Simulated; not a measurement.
# K2BO3: a trial structure relaxed, part 2 of 2

Aim: relax a trial structure of K2BO3 and see where it ends.

DFT PBE, scalar-relativistic, plane waves, PAW. Earlier steps stand in the parts before.

## Step 4: A loose first relaxation

File input.yaml:

```yaml
crystal:
  lattice:
    - [5.98409974, 0.0, 0.0]
    - [-2.99204987, 5.1823824, 0.0]
    - [0.0, 0.0, 3.29435954]
  atoms:
    - { symbol: K, position: [0.33333333, 0.66666667, 0.0] }
    - { symbol: K, position: [0.66666667, 0.33333333, 0.0] }
    - { symbol: B, position: [0.0, 0.0, 0.0] }
    - { symbol: O, position: [0.5, 0.0, 0.5], spin: 1.0 }
    - { symbol: O, position: [0.5, 0.5, 0.5], spin: 1.0 }
    - { symbol: O, position: [0.0, 0.5, 0.5], spin: 1.0 }
basis:
  ecutwfc: 420
kpoints:
  mp_grid: { grid: [3, 3, 6] }
hamiltonian:
  xc: pbe
scf:
  occupations: { method: gaussian, width: 0.1 }
  lower_state_search: "off"
output:
  forces: true
  stress: true
  eigenvalues: true
  populations: true
magnetization:
  spin_polarized: true
relax:
  adjacent_minimum: "off"
  f_tol: 0.04
  max_steps: 70
  cell: { stress_tol: 0.4 }
```

Launch:

```console
dft run input.yaml --threads 1 --pin off --max-ram 2048MiB --backend cpu --events-out ev --progress --plain --runs-dir out
```

Standard output:

```text
Warning: RAYON_NUM_THREADS=1 ignored (pool sized by the plan → 1); use --threads N
Engine: dft, aarch64-unknown-linux-gnu
Pseudopotentials: kind: paw
Pseudopotential: K, paw, valence charge 9, recommended cutoff 420 eV (normal), K.paw
Pseudopotential: B, paw, valence charge 3, recommended cutoff 420 eV (normal), B.paw
Pseudopotential: O, paw, valence charge 6, recommended cutoff 420 eV (normal), O.paw
Functional definition: PBE
  parameter kappa = 0.804
  parameter beta = 0.06672455060314922
  exchange = pbe_x(kappa = kappa, mu = beta*pi^2/3)
  correlation = pbe_c(beta = beta)
Crystal: 6 atoms, lattice volume = 102.164 Å³
Basis set: ecut = 420 eV, 2003 PW (Γ), exchange–correlation on 80×80×48 points (8 copies of the dense FFT grid, shifted against one another)
Bands: 27, of which v1, the nominal top of the filled ones, is band 20 counted from 1 (19 counted from 0)
Symmetry: 24 space group operations
Space group: P6/mmm (ITA 191), of the structure as read, at distance tolerance 4.7e-5 Å
Magnetic group: BNS 191.233 (UNI 1463), of the structure as read, at distance tolerance 4.7e-5 Å
k-points: 12 of 54
Non-local potential: K, projectors of the file, l = 0: 3, l = 1: 2, l = 2: 2
Non-local potential: B, projectors of the file, l = 0: 2, l = 1: 2, l = 2: 1
Non-local potential: O, projectors of the file, l = 0: 2, l = 1: 2, l = 2: 1
PAW form: soft (Blöchl's): semilocal exchange-correlation on the pseudo side does not see the compensation charge
PAW one-centre angular grid: K, 110 points (default); XC on 64 Gauss nodes
PAW one-centre angular grid: B, 110 points (default); XC on 64 Gauss nodes
PAW one-centre angular grid: O, 110 points (default); XC on 64 Gauss nodes
Initial density: superposition of atomic densities (chi_scale 0.1, normalization cell, long waves kept (reshape's long-wave potential 0.00 eV rms))
Starting moments: Σ|m| = 3 μB on 3 of 6 sites
Initial wavefunctions: pseudopotential atomic-orbital guess
Functional: x = pbe(κ = 0.804, μ = 0.2195149727645171), c = pbe(β = 0.06672455060314922)
SCF iter   1: F=—  HF=-4924.737404 eV  |F-HF|=—  |Δ(HF+E_count)|=         —  Δρ=4.94e-2 (↑3.37e-2 ↓4.94e-2)  dr2=1.18e1  dr2_m=2.34e-1  M=3.000 μB ∫|m|=3.050 μB  β_m=1.00  ethr=3.10e-3  ⟨swp⟩=7.5  Hψ=3352  notcnv=0
preconditioner: auto → Kerker (q_TF=auto, 2.324 Å⁻¹)  [metal: Δε(μ)=0.034 eV  Ē_g=12.958 eV  σ=0.100 eV  W_gap=0.19  n_scr=26 (ndim 8)  ℏωp=21.7 eV  f_vac=0.000  D(μ)=5.35/eV (n_scr^D=44)]
spin=Collinear: Kerker preconditioning applied to the charge; magnetization (m = ρ↑ − ρ↓) channel mixes plain (no charge-response kernel on spin).
SCF iter   2: F=—  HF=-4923.052415 eV  |F-HF|=—  |Δ(HF+E_count)|=    1.68e0  Δρ=3.30e-2 (↑2.69e-2 ↓3.30e-2)  dr2=8.28e0  dr2_m=2.88e-2  M=3.000 μB ∫|m|=3.068 μB  β_m=1.00  ethr=3.10e-3  ⟨swp⟩=2.8  Hψ=1338  notcnv=0  defer=50
SCF iter   3: F=—  HF=-4920.078219 eV  |F-HF|=—  |Δ(HF+E_count)|=    2.97e0  Δρ=2.23e-2 (↑1.45e-2 ↓2.23e-2)  dr2=1.30e0  dr2_m=1.14e-1  M=3.000 μB ∫|m|=3.422 μB  β_m=1.00  ethr=3.10e-3  ⟨swp⟩=4.4  Hψ=1401  notcnv=0  defer=50
SCF iter   4: F=—  HF=-4920.067645 eV  |F-HF|=—  |Δ(HF+E_count)|=   1.06e-2  Δρ=1.76e-2 (↑1.05e-2 ↓1.76e-2)  dr2=5.00e-1  dr2_m=3.52e-2  M=3.018 μB ∫|m|=3.687 μB  β_m=1.00  ethr=3.10e-3  ⟨swp⟩=1.8  Hψ=899  notcnv=0  defer=50
SCF iter   5: F=—  HF=-4920.015808 eV  |F-HF|=—  |Δ(HF+E_count)|=   5.18e-2  Δρ=7.43e-3 (↑3.72e-3 ↓7.43e-3)  dr2=9.45e-2  dr2_m=9.93e-3  M=3.036 μB ∫|m|=3.835 μB  β_m=1.00  ethr=1.28e-3  ⟨swp⟩=2.3  Hψ=776  notcnv=0  defer=50
SCF iter   6: F=—  HF=-4920.036937 eV  |F-HF|=—  |Δ(HF+E_count)|=   2.11e-2  Δρ=3.82e-3 (↑3.82e-3 ↓2.88e-3)  dr2=1.78e-2  dr2_m=3.95e-3  M=3.038 μB ∫|m|=3.908 μB  β_m=1.00  ethr=2.42e-4  ⟨swp⟩=2.8  Hψ=1180  notcnv=0  defer=42
SCF iter   7: F=—  HF=-4920.058448 eV  |F-HF|=—  |Δ(HF+E_count)|=   2.15e-2  Δρ=1.96e-3 (↑1.46e-3 ↓1.96e-3)  dr2=3.78e-3  dr2_m=1.86e-3  M=3.034 μB ∫|m|=3.887 μB  β_m=0.30  ethr=4.57e-5  ⟨swp⟩=2.5  Hψ=1080  notcnv=0  defer=42
Mixer restart at iter 7: flushing history
spin-set hold released at iteration 7 (site moments contracting): the magnetisation degrees of freedom join the quasi-Newton model from the next iteration; the mixer history was flushed
SCF iter   8: F=—  HF=-4920.071412 eV  |F-HF|=—  |Δ(HF+E_count)|=   1.30e-2  Δρ=2.35e-3 (↑1.12e-3 ↓2.35e-3)  dr2=2.56e-3  dr2_m=2.28e-3  M=3.035 μB ∫|m|=3.893 μB  β_m=0.61  ethr=9.70e-6  ⟨swp⟩=1.4  Hψ=628  notcnv=0  defer=42
SCF iter   9: F=—  HF=-4920.090568 eV  |F-HF|=—  |Δ(HF+E_count)|=   1.92e-2  Δρ=2.81e-3 (↑3.85e-4 ↓2.81e-3)  dr2=3.45e-3  dr2_m=2.09e-3  M=3.035 μB ∫|m|=3.879 μB  β_m=0.82  ethr=6.57e-6  ⟨swp⟩=2.0  Hψ=1066  notcnv=0  defer=42
SCF iter  10: F=—  HF=-4920.091936 eV  |F-HF|=—  |Δ(HF+E_count)|=   1.37e-3  Δρ=1.66e-3 (↑5.92e-4 ↓1.66e-3)  dr2=2.09e-3  dr2_m=8.29e-4  M=3.037 μB ∫|m|=3.885 μB  β_m=0.91  ethr=6.57e-6  ⟨swp⟩=2.1  Hψ=1045  notcnv=0  defer=42
SCF iter  11: F=—  HF=-4920.092906 eV  |F-HF|=—  |Δ(HF+E_count)|=   9.71e-4  Δρ=4.51e-4 (↑1.30e-4 ↓4.51e-4)  dr2=2.44e-4  dr2_m=5.62e-5  M=3.036 μB ∫|m|=3.849 μB  β_m=0.96  ethr=5.36e-6  ⟨swp⟩=2.0  Hψ=1021  notcnv=0  defer=42
SCF iter  12: F=—  HF=-4920.092926 eV  |F-HF|=—  |Δ(HF+E_count)|=   1.97e-5  Δρ=8.79e-5 (↑5.76e-5 ↓8.79e-5)  dr2=1.70e-5  dr2_m=2.14e-6  M=3.036 μB ∫|m|=3.844 μB  β_m=0.98  ethr=6.25e-7  ⟨swp⟩=2.1  Hψ=947  notcnv=0  defer=42
SCF iter  13: F=—  HF=-4920.092925 eV  |F-HF|=—  |Δ(HF+E_count)|=   5.02e-7  Δρ=2.35e-5 (↑9.89e-6 ↓2.35e-5)  dr2=1.18e-6  dr2_m=1.58e-7  M=3.036 μB ∫|m|=3.843 μB  β_m=0.99  ethr=4.35e-8  ⟨swp⟩=2.0  Hψ=998  notcnv=0  defer=42
SCF iter  14: F=—  HF=-4920.092926 eV  |F-HF|=—  |Δ(HF+E_count)|=   4.74e-7  Δρ=1.36e-5 (↑4.46e-6 ↓1.36e-5)  dr2=4.05e-7  dr2_m=3.39e-8  M=3.036 μB ∫|m|=3.843 μB  β_m=0.99  ethr=3.02e-9  ⟨swp⟩=2.0  Hψ=714  notcnv=0  defer=42
SCF iter  15: F=-4920.092926 eV  HF=-4920.092926 eV  |F-HF|=4.97e-10  |Δ(HF+E_count)|=   5.12e-8  Δρ=2.63e-6 (↑1.30e-6 ↓2.63e-6)  dr2=8.01e-9  dr2_m=2.49e-9  M=3.036 μB ∫|m|=3.843 μB  ethr=2.56e-10  ⟨swp⟩=10.2  Hψ=3333  notcnv=0
SCF 1 converged in 15 iterations: F = -4920.092926 eV  dr2 = 8.01e-9
relax step   1: F+E_penalty+E_count = -4920.09292601 eV  Δ(F+E_penalty+E_count) = +0.000e0 eV  max|allowed force component| = 5.686e-18 eV/Å  Δτ_max = 0.0000 Å  P = +11.082 GPa  Ω = 102.164 Å³  (15 SCF iters, dr2 threshold 1.00e-7 eV, accepted)
[... from here on, the SCF cycles and remarks between the steps are left out ...]
relax step   2: F+E_penalty+E_count = -4920.65997270 eV  Δ(F+E_penalty+E_count) = -5.670e-1 eV  max|allowed force component| = 6.072e-18 eV/Å  Δτ_max = 0.0000 Å  P = +5.940 GPa  Ω = 111.665 Å³  energy of the carried Pulay correction = -2.149e-2 eV  (12 SCF iters, dr2 threshold 6.00e-7 eV, accepted)
relax step   3: F+E_penalty+E_count = -4920.93104646 eV  Δ(F+E_penalty+E_count) = -2.711e-1 eV  max|allowed force component| = 6.264e-18 eV/Å  Δτ_max = 0.0000 Å  P = +2.371 GPa  Ω = 118.761 Å³  energy of the carried Pulay correction = -3.713e-2 eV  (11 SCF iters, dr2 threshold 6.00e-7 eV, accepted)
relax step   4: F+E_penalty+E_count = -4921.00968354 eV  Δ(F+E_penalty+E_count) = -7.864e-2 eV  max|allowed force component| = 9.637e-18 eV/Å  Δτ_max = 0.0000 Å  P = -0.099 GPa  Ω = 122.594 Å³  energy of the carried Pulay correction = -4.644e-2 eV  (8 SCF iters, dr2 threshold 6.00e-7 eV, accepted)
relax step   5: F+E_penalty+E_count = -4921.20820202 eV  Δ(F+E_penalty+E_count) = -1.985e-1 eV  max|allowed force component| = 9.155e-18 eV/Å  Δτ_max = 0.0000 Å  P = +1.807 GPa  Ω = 122.594 Å³  stress off target by 3.93e0 GPa  SCF on the basis re-selected at this cell (its energy is not comparable with the rows above)  (8 SCF iters)
relax step   6: F+E_penalty+E_count = -4921.26453449 eV  Δ(F+E_penalty+E_count) = -5.633e-2 eV  max|allowed force component| = 1.031e-17 eV/Å  Δτ_max = 0.0000 Å  P = +0.656 GPa  Ω = 125.097 Å³  energy of the carried Pulay correction = -7.034e-3 eV  (8 SCF iters, dr2 threshold 6.00e-7 eV, accepted)
relax step   7: F+E_penalty+E_count = -4921.26474221 eV  Δ(F+E_penalty+E_count) = -2.077e-4 eV  max|allowed force component| = 9.155e-18 eV/Å  Δτ_max = 0.0000 Å  P = -0.150 GPa  Ω = 127.655 Å³  energy of the carried Pulay correction = -1.425e-2 eV  (7 SCF iters, dr2 threshold 6.00e-7 eV, accepted)
relax step   8: F+E_penalty+E_count = -4921.26705287 eV  Δ(F+E_penalty+E_count) = -2.311e-3 eV  max|allowed force component| = 9.541e-18 eV/Å  Δτ_max = 0.0000 Å  P = +0.039 GPa  Ω = 127.230 Å³  energy of the carried Pulay correction = -1.279e-2 eV  (6 SCF iters, dr2 threshold 4.32e-7 eV, accepted)
relax step   9: F+E_penalty+E_count = -4921.28561173 eV  Δ(F+E_penalty+E_count) = -1.856e-2 eV  max|allowed force component| = 8.674e-18 eV/Å  Δτ_max = 0.0000 Å  P = +0.135 GPa  Ω = 127.230 Å³  stress off target by 4.25e-1 GPa  SCF on the basis re-selected at this cell (its energy is not comparable with the rows above)  (6 SCF iters)
relax step  10: F+E_penalty+E_count = -4921.28584334 eV  Δ(F+E_penalty+E_count) = -2.316e-4 eV  max|allowed force component| = 4.337e-18 eV/Å  Δτ_max = 0.0000 Å  P = -0.020 GPa  Ω = 127.494 Å³  energy of the carried Pulay correction = -8.624e-4 eV  (6 SCF iters, dr2 threshold 4.51e-7 eV, accepted)
relax step  11: F+E_penalty+E_count = -4921.28701598 eV  Δ(F+E_penalty+E_count) = -1.173e-3 eV  max|allowed force component| = 4.626e-18 eV/Å  Δτ_max = 0.0000 Å  P = -0.014 GPa  Ω = 127.494 Å³  stress off target by 3.55e-2 GPa  SCF on the basis re-selected at this cell (its energy is not comparable with the rows above)  (6 SCF iters)
basis re-selected at this cell: Δ(F+E_penalty+E_count) = -1.173e-3 eV, ΔP = +0.006 GPa vs the last step (what re-selecting the basis moved, of the pressure what is left beyond the Pulay correction that the steps carried, after the strain that the cell walked since its last selection, with what the two solves' SCF thresholds leave and, on support functions, any second-order correction that the steps lacked; it is no measure of the basis error at this ecutwfc). This SCF's stress stands 3.55e-2 GPa from its target on what of the cell is left free (relax.cell.stress_tol is 4.00e-1 GPa) and its largest allowed force component is 4.63e-18 eV/Å (relax.f_tol is 4.00e-2 eV/Å): within both
SCF converged after 6 iterations
Magnetization: 3.0000 μB (21.0000 up, 18.0000 down)
Absolute magnetization: 4.2202 μB (∫|ρ↑−ρ↓|, with the PAW one-centre terms)
Spin contamination: 0.3586 ħ² per cell (⟨S²⟩ above its minimum at these occupations)
Per-site moments (μB) at R_I (Å): [(-0.0010967190155760137, 1.0953478344211727), (-0.0010967190155760206, 1.0953478344211727), (-0.4501428022856173, 1.4471672735437229), (1.1636577593709656, 1.0953478344211727), (1.1636577593709665, 1.0953478344211727), (1.1636577593709665, 1.0953478344211727)]
Free energy (F): -4921.287016 eV
Harris-Foulkes:  -4921.287016 eV  (|F-HF|=2.01e-9)
Internal energy: -4921.276700 eV  (E = F + TS)
E sigma→0 (E₀):  -4921.281858 eV
Entropy (-TS):   -0.010316 eV (-1.719 meV/atom)
Fermi energy:    1.357942 eV
--- Per-component energies (eV) ---
  E_band       = -308.560530
  E_kinetic    = 1046.895658
  E_local      = -2676.155539  (includes V_loc(G=0)·N_el)
  E_nonlocal   = 191.399350
  E_hartree    = 964.084275
  E_xc         = -512.363161
  E_vxc        = -634.580208  (∫ρ·V_xc dr)
  E_paw        = -2113.531812  (= ΣΔE_a)
  E_vpaw       = -164.295357  (= ΣTr[D̂ρ^β])
  E_aug_tail   = 0.006846  (compensation charges beyond the density's cutoff)
  E_ewald      = -1821.612317
  E_smearing   = -0.010316  (= −TS)
  E_closure    = -0.000000  (closes the sum)
  Σ components = -4921.287016   (vs F -4921.287016, Δ=0.00e0)
--- Forces (eV/Å), atoms counted from 1 ---
  atom   1  K      0.00000000    -0.00000000    -0.00000000
  atom   2  K      0.00000000     0.00000000     0.00000000
  atom   3  B      0.00000000    -0.00000000     0.00000000
  atom   4  O     -0.00000000     0.00000000     0.00000000
  atom   5  O     -0.00000000     0.00000000     0.00000000
  atom   6  O     -0.00000000    -0.00000000     0.00000000
  max |Σ_I F_I| component: 4.05e-18 eV/Å
--- Stress (GPa, compression-positive) ---
       -0.035501       0.000000       0.000000
        0.000000      -0.035501      -0.000000
        0.000000      -0.000000       0.028198
  P = ⅓ Tr σ = -0.0143 GPa (-0.143 kbar)
--- Band table (eV; the first three rows and the last of 24) ---
  k-point 0 ↑: bands = ["-26.0501", "-25.9569", "-15.2975", "-15.1037", "-15.1037", "-9.5874", "-9.5874", "-9.4981", "-9.4931", "-9.4931", "-9.3002", "-3.6116", "-1.8038", "-1.0686", "-1.0686", "0.0601", "0.0601", "0.0623", "0.1260", "0.1260", "0.4312", "2.6790", "2.6790", "3.4083", "7.8472", "9.7966", "10.7042"]
[... 3 lines left out ...]
--- Relaxed structure (8 steps of the walk, 8 accepted, 3 SCFs on fresh bases) ---
  F+E_penalty+E_count = -4921.28701598 eV   max|allowed force component| = 4.626e-18 eV/Å   (the final SCF, on the basis selected at the relaxed cell)
  cell:  # Å, volume = 127.4939 Å³
    - [6.076526654130074, 9.476064706980467e-34, 0.0]
    - [-3.038263327065037, 5.262426449249902, 0.0]
    - [0.0, 0.0, 3.9870161328122475]
  atoms:
    - { symbol: K, position: [0.33333333333333326, 0.6666666666666665, 0.0] }
    - { symbol: K, position: [0.6666666666666666, 0.33333333333333326, 0.0] }
    - { symbol: B, position: [-7.451998860635889e-36, 5.322828766220833e-36, 0.0] }
    - { symbol: O, position: [0.5, -1.4613584430897216e-35, 0.5000000000000001] }
    - { symbol: O, position: [0.5, 0.5, 0.5000000000000001] }
    - { symbol: O, position: [0.0, 0.5, 0.5000000000000001] }
--- Löwdin populations: 6 sites ---
  site symbol       q [e]    m [muB]
     0      K      8.1976    -0.0106
     1      K      8.1976    -0.0106
     2      B      2.7778    -0.6145
     3      O      6.5567     1.2246
     4      O      6.5567     1.2246
     5      O      6.5567     1.2246
  spilling = 0.004023 (of n_electrons = 39.000000)
```

Wall time 1.8 min (1 thread of Arm Neoverse N1, shared host); peak memory 0.4 GiB.

Step by step:

| step | E - E(step 1) (eV/cell) | largest force component (eV/Å) | pressure (GPa) | volume (Å³) |
| --- | --- | --- | --- | --- |
| 1 | 0.0000 | 0.0000 | 11.08 | 102.16 |
| 2 | -0.5670 | 0.0000 | 5.94 | 111.67 |
| 3 | -0.8381 | 0.0000 | 2.37 | 118.76 |
| 4 | -0.9168 | 0.0000 | -0.10 | 122.59 |
| 5 | -1.1153 | 0.0000 | 1.81 | 122.59 |
| 6 | -1.1716 | 0.0000 | 0.66 | 125.10 |
| 7 | -1.1718 | 0.0000 | -0.15 | 127.65 |
| 8 | -1.1741 | 0.0000 | 0.04 | 127.23 |
| 9 | -1.1927 | 0.0000 | 0.14 | 127.23 |
| 10 | -1.1929 | 0.0000 | -0.02 | 127.49 |
| 11 | -1.1941 | 0.0000 | -0.01 | 127.49 |

Step 1 is the start. Steps 5, 9, 11 each repeat the geometry before them on a plane-wave basis chosen anew, so the energy can jump there without any move.

|  | before | after | change |
| --- | --- | --- | --- |
| a (Å) | 5.984 | 6.077 | +1.5 % |
| b (Å) | 5.984 | 6.077 | +1.5 % |
| c (Å) | 3.294 | 3.987 | +21.0 % |
| volume (Å³/atom) | 17.03 | 21.25 | +24.8 % |
| shortest distance (Å) | 2.387 | 2.655 | +11.2 % |
| space group (0.01 Å) | P6/mmm | P6/mmm | same |

Forces and stress were held to the start's 24 operations: a distortion of lower symmetry was not tested.

Per atom:

```
atom  moment in the atom's sphere (μB)  Löwdin electrons
  K1                              0.00              8.20
  K2                              0.00              8.20
  B3                             -0.45              2.78
  O4                              1.16              6.56
  O5                              1.16              6.56
  O6                              1.16              6.56
```

The Löwdin counts miss 0.16 of the 39 electrons, which the atomic orbitals do not span, so they are no charges.

## Step 5: Full relaxation

The end of the coarse run is made exact in the group found at a tolerance of 0.06 Å and reduced to its primitive cell.

File input.yaml:

```yaml
crystal:
  lattice:
    - [6.0765266541, 0.0, 0.0]
    - [-3.0382633271, 5.2624264492, 0.0]
    - [0.0, 0.0, 3.9870161328]
  atoms:
    - { symbol: K, position: [0.3333333333, 0.6666666667, 0.0] }
    - { symbol: K, position: [0.6666666667, 0.3333333333, 0.0] }
    - { symbol: B, position: [0.0, 0.0, 0.0], spin: -0.5 }
    - { symbol: O, position: [0.5, 0.0, 0.5], spin: 1.28 }
    - { symbol: O, position: [0.5, 0.5, 0.5], spin: 1.28 }
    - { symbol: O, position: [0.0, 0.5, 0.5], spin: 1.28 }
basis:
  ecutwfc: 420
kpoints:
  mp_grid: { grid: [6, 6, 10] }
hamiltonian:
  xc: pbe
scf:
  occupations: { method: gaussian, width: 0.1 }
output:
  forces: true
  stress: true
  eigenvalues: true
  populations: true
magnetization:
  spin_polarized: true
relax:
  adjacent_minimum: "off"
  f_tol: 0.01
  max_steps: 80
  cell: { stress_tol: 0.05 }
```

Launch:

```console
dft run input.yaml --threads 1 --pin off --max-ram 2048MiB --backend cpu --events-out ev --progress --plain --runs-dir out
```

Standard output (excerpt; [...] marks lines left out):

```text
Warning: RAYON_NUM_THREADS=1 ignored (pool sized by the plan → 1); use --threads N
[...]
Pseudopotentials: kind: paw
Pseudopotential: K, paw, valence charge 9, recommended cutoff 420 eV (normal), K.paw
Pseudopotential: B, paw, valence charge 3, recommended cutoff 420 eV (normal), B.paw
Pseudopotential: O, paw, valence charge 6, recommended cutoff 420 eV (normal), O.paw
Functional definition: PBE
[...]
Crystal: 6 atoms, lattice volume = 127.494 Å³
Basis set: ecut = 420 eV, 2503 PW (Γ), exchange–correlation on 90×90×54 points (8 copies of the dense FFT grid, shifted against one another)
Bands: 28, of which v1, the nominal top of the filled ones, is band 20 counted from 1 (19 counted from 0)
Symmetry: 24 space group operations
Space group: P6/mmm (ITA 191), of the structure as read, at distance tolerance 5.0e-5 Å
Magnetic group: BNS 191.233 (UNI 1463), of the structure as read, at distance tolerance 5.0e-5 Å
[...]
  F+E_penalty+E_count = -4921.26105645 eV   max|allowed force component| = 6.168e-18 eV/Å   (the final SCF, on the basis selected at the relaxed cell)
  cell:  # Å, volume = 127.8718 Å³
    - [6.082174199809684, 2.889417062193859e-11, 0.0]
    - [-3.0410870999298654, 5.267317367263029, 0.0]
    - [0.0, 0.0, 3.991410131823023]
  atoms:
    - { symbol: K, position: [0.33333333333333337, 0.6666666666666669, 0.0] }
    - { symbol: K, position: [0.6666666666666667, 0.3333333333333333, 0.0] }
    - { symbol: B, position: [1.7383288034654905e-36, 7.878683390360512e-36, 0.0] }
    - { symbol: O, position: [0.5, 4.0389678347315804e-28, 0.5] }
    - { symbol: O, position: [0.5, 0.5000000000000001, 0.5] }
    - { symbol: O, position: [0.0, 0.5, 0.5] }
--- Löwdin populations: 6 sites ---
  site symbol       q [e]    m [muB]
     0      K      8.1985    -0.0111
     1      K      8.1985    -0.0111
     2      B      2.7799    -0.6190
     3      O      6.5555     1.2263
     4      O      6.5555     1.2263
     5      O      6.5555     1.2263
  spilling = 0.004016 (of n_electrons = 39.000000)
```

Run time: 2 min. Hardware: 1 thread of Arm Neoverse N1, shared host; peak memory 0.52 GiB.

Relaxation path:

| step | E - E(step 1) (eV/cell) | largest force component (eV/Å) | pressure (GPa) | volume (Å³) |
| --- | --- | --- | --- | --- |
| 1 | 0.0000 | 0.0000 | 0.08 | 127.49 |
| 2 | 0.0006 | 0.0000 | 0.00 | 127.87 |
| 3 | 0.0000 | 0.0000 | 0.01 | 127.87 |

Step 1 is the start. Step 3 repeats the geometry before it on a plane-wave basis chosen anew for that cell, so its energy need not be comparable with the rows above.

|  | before | after | change |
| --- | --- | --- | --- |
| a (Å) | 6.077 | 6.082 | +0.1 % |
| b (Å) | 6.077 | 6.082 | +0.1 % |
| c (Å) | 3.987 | 3.991 | +0.1 % |
| volume (Å³/atom) | 21.25 | 21.31 | +0.3 % |
| shortest distance (Å) | 2.655 | 2.658 | +0.1 % |
| space group (0.01 Å) | P6/mmm | P6/mmm | same |

The run keeps the 24 symmetry operations of the start, so it could not have lowered the symmetry.

Site by site:

```
atom  moment in the atom's sphere (μB)  Löwdin electrons
  K1                              0.00              8.20
  K2                              0.00              8.20
  B3                             -0.45              2.78
  O4                              1.16              6.56
  O5                              1.16              6.56
  O6                              1.16              6.56
```

The Löwdin counts miss 0.16 of the 39 electrons, which the atomic orbitals do not span, so they are no charges.

## Step 6: Outcome

What follows sums up all 2 parts. Changes of volume or cell count from the first structure of part 1.

| quantity | value |
| --- | --- |
| symmetry at the end (tolerance 0.05 Å) | space group P6/mmm (No. 191) |
| conventional cell | a = 6.082 Å, b = 6.082 Å, c = 3.991 Å, α = 90.00°, β = 90.00°, γ = 120.00° |
| volume | 21.31 Å³/atom |
| energy over the elements (uncorrected; H, N, O, F and Cl as molecules) | +0.86 eV/atom |
| gap on the mesh | none (metal) |
| total moment | 3.00 μB/cell |

What this shows: The space group P6/mmm (No. 191) is kept, and the volume per atom grows by 25.2 % from the first guess. With a positive formation energy it can't be a ground state. No finished test with a distortion of lower symmetry is shown, so the end may be a saddle point. An odd count of electrons in a cell without spin polarisation forces a partly filled band, so those cells are metals by count; spin or a larger cell could change that. Other magnetic orders were not searched.
